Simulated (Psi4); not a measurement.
**doublet C7H8OSi+ at UHF/jun-cc-pVDZ (density fitting)**

Wanted: a structure relaxation of doublet C7H8OSi+. 

The calculation is run with Psi4 1.11.

### Step 1. Starting point

C7H8OSi+ has 17 atoms, charge +1, and is taken as a doublet. SMILES of the parent species: `C1=C[C@H]2C=C[Si@H](C=C2)O1`. The coordinates come from a GFN2-xTB relaxation. That shape belongs to the parent species and isn't relaxed for this state. The run starts from this shape.

Some bond lengths: C1–C2 1.327 Å, C2–C3 1.520 Å, C3–C4 1.510 Å, C4–C5 1.328 Å, C5–Si6 1.881 Å, Si6–C7 1.881 Å, C3–C8 1.510 Å, C7–C8 1.328 Å, C1–O9 1.347 Å, Si6–O9 1.655 Å, C1–H10 1.085 Å, C2–H11 1.079 Å, C3–H12 1.093 Å, C4–H13 1.084 Å, C5–H14 1.080 Å, Si6–H15 1.447 Å. Some angles: C1–C2–C3 126.8°, C2–C1–O9 127.9°, C2–C3–C4 108.9°, C2–C3–C8 108.9°, C4–C3–C8 113.4°, C3–C4–C5 122.1°, C4–C5–Si6 113.5°, C5–Si6–C7 99.1°, C5–Si6–O9 105.1°, C7–Si6–O9 105.1°.

### Step 2. A geometry optimisation at UHF/jun-cc-pVDZ (density fitting)

The input, c7h8osi.in:

```
memory 3300 mb

molecule geom {
  1 2
  C
  C 1 1.327403
  C 2 1.520335 1 126.79436
  C 3 1.510288 2 108.86466 1 -62.05503
  C 4 1.327947 3 122.07367 2 74.29426
  Si 5 1.880731 4 113.53347 3 -2.88417
  C 6 1.880731 5 99.11649 4 43.55188
  C 7 1.327947 6 113.53347 5 -43.55188
  O 1 1.347441 2 127.91098 3 0.0
  H 1 1.084987 2 120.38504 3 180.0
  H 2 1.079135 1 117.14516 10 0.0
  H 3 1.093493 4 108.88361 5 -168.46928
  H 4 1.083768 5 122.21198 6 175.78852
  H 5 1.079513 4 120.37433 13 -0.85986
  H 6 1.446824 9 101.07366 1 180.0
  H 7 1.079513 8 120.37433 3 179.53256
  H 8 1.083768 7 122.21198 16 0.85986
  symmetry c1
}

set basis jun-cc-pVDZ
set reference uhf
set geom_maxiter 40
set g_convergence turbomole

opt("scf")
```

Run with:

```sh
$ psi4 -i c7h8osi.in -o c7h8osi.out -n 1
```

c7h8osi.out:

```text
[...]
  Running in c1 symmetry.
[...]
  Nuclear repulsion =  520.892741669910151
[...]
  Multiplicity = 2
[...]
  Nalpha       = 36
  Nbeta        = 35
[...]
    Number of basis functions: 206
[...]
   @DF-UHF iter   1:  -633.03016913886768    2.52519e-01   2.60312e-03 DIIS/ADIIS
[...]
   @DF-UHF iter  10:  -633.27982720915884   -1.50067e-11   5.60756e-09 DIIS
[...]
   @S^2 Observed:                8.700131742E-01
[...]
  @DF-UHF Final Energy:  -633.27982720915884
   => Energetics <=
    Nuclear Repulsion Energy =            514.9013167914977203
    One-Electron Energy =               -1877.2878558550828529
    Two-Electron Energy =                 729.1067118544262939
    Total Energy =                       -633.2798272091588387
  UHF NO Occupations:
  HONO-2 :   34  A 1.9768354
  HONO-1 :   35  A 1.9727370
[...]
 Multipole Moments:
 ------------------------------------------------------------------------------------
     Multipole            Electronic (a.u.)      Nuclear  (a.u.)        Total (a.u.)
 ------------------------------------------------------------------------------------
 L = 1.  Multiply by 2.5417464519 to convert [e a0] to [Debye]
 Dipole X            :         -0.0000083            0.0000123            0.0000040
 Dipole Y            :          0.0902186            1.0003920            1.0906106
 Dipole Z            :         -3.2988497            3.5914417            0.2925921
 Magnitude           :                                                    1.1291774
[...]
  -Total Gradient:
     Atom            X                  Y                   Z
    ------   -----------------  -----------------  -----------------
       1        0.000005069855    -0.000041153511    -0.000084951271
       2       -0.000001196464     0.000001388182     0.000020278165
       3       -0.000001010259    -0.000042901777     0.000016563904
       4        0.000013660729     0.000049266068    -0.000014154793
       5       -0.000018380452    -0.000022070587    -0.000035622917
       6       -0.000000374094     0.000074133225    -0.000010605839
       7        0.000018219138    -0.000021764040    -0.000035696248
       8       -0.000013643473     0.000049645177    -0.000014733529
       9       -0.000001093789    -0.000025469240     0.000119295029
      10       -0.000001962211    -0.000006893982    -0.000002231045
      11       -0.000000080649     0.000001826594    -0.000001706449
      12        0.000000530389    -0.000004355904     0.000004493217
[...]
```

The script printed:

```text
Optimizer: Optimization complete!
```

It took 3.1 min on 1 thread of Intel Xeon Platinum 8259CL at 2.50GHz (Skylake/Cascade Lake), shared host; peak memory 0.75 GiB.

Steps, from the record of the run:

| step | energy from the first frame kept (eV) | largest force (eV/Å) |
| --- | --- | --- |
| 0 | 0.0000 | 7.7324 |
| 1 | -0.6314 | 2.5838 |
| 2 | -0.7596 | 0.8629 |
| 3 | -0.7785 | 0.5015 |
| 4 | -0.7840 | 0.1620 |
| 5 | -0.7848 | 0.0630 |
| 6 | -0.7849 | 0.0235 |
| 7 | -0.7849 | 0.0063 |

After the run. Some bond lengths: C1–C2 1.429 Å, C2–C3 1.517 Å, C3–C4 1.535 Å, C4–C5 1.335 Å, C5–Si6 1.857 Å, Si6–C7 1.857 Å, C3–C8 1.535 Å, C7–C8 1.335 Å, C1–O9 1.244 Å, Si6–O9 1.835 Å, C1–H10 1.087 Å, C2–H11 1.083 Å, C3–H12 1.086 Å, C4–H13 1.084 Å, C5–H14 1.083 Å, Si6–H15 1.463 Å. Some angles: C1–C2–C3 124.3°, C2–C1–O9 125.6°, C2–C3–C4 108.4°, C2–C3–C8 108.4°, C4–C3–C8 115.5°, C3–C4–C5 122.7°, C4–C5–Si6 113.1°, C5–Si6–C7 105.3°, C5–Si6–O9 99.7°, C7–Si6–O9 99.7°.

### Step 3. Outcome

Level: UHF/jun-cc-pVDZ (density fitting).

| quantity | value |
| --- | --- |
| total energy at the end | -633.27983 Eh |
| HOMO energy (highest over α and β) | -14.39 eV |
| LUMO energy (lowest over α and β) | -4.83 eV |
| ⟨S²⟩ | 0.870 |

At the final geometry: Some bond lengths: C1–C2 1.429 Å, C2–C3 1.517 Å, C3–C4 1.535 Å, C4–C5 1.335 Å, C5–Si6 1.857 Å, Si6–C7 1.857 Å, C3–C8 1.535 Å, C7–C8 1.335 Å, C1–O9 1.244 Å, Si6–O9 1.835 Å, C1–H10 1.087 Å, C2–H11 1.083 Å, C3–H12 1.086 Å, C4–H13 1.084 Å, C5–H14 1.083 Å, Si6–H15 1.463 Å. Some angles: C1–C2–C3 124.3°, C2–C1–O9 125.6°, C2–C3–C4 108.4°, C2–C3–C8 108.4°, C4–C3–C8 115.5°, C3–C4–C5 122.7°, C4–C5–Si6 113.1°, C5–Si6–C7 105.3°, C5–Si6–O9 99.7°, C7–Si6–O9 99.7°. ⟨S²⟩ is 0.87 where a pure doublet has 0.75: the reference is spin-contaminated. The optimisation took 8 steps and changed the energy by -0.785 eV.
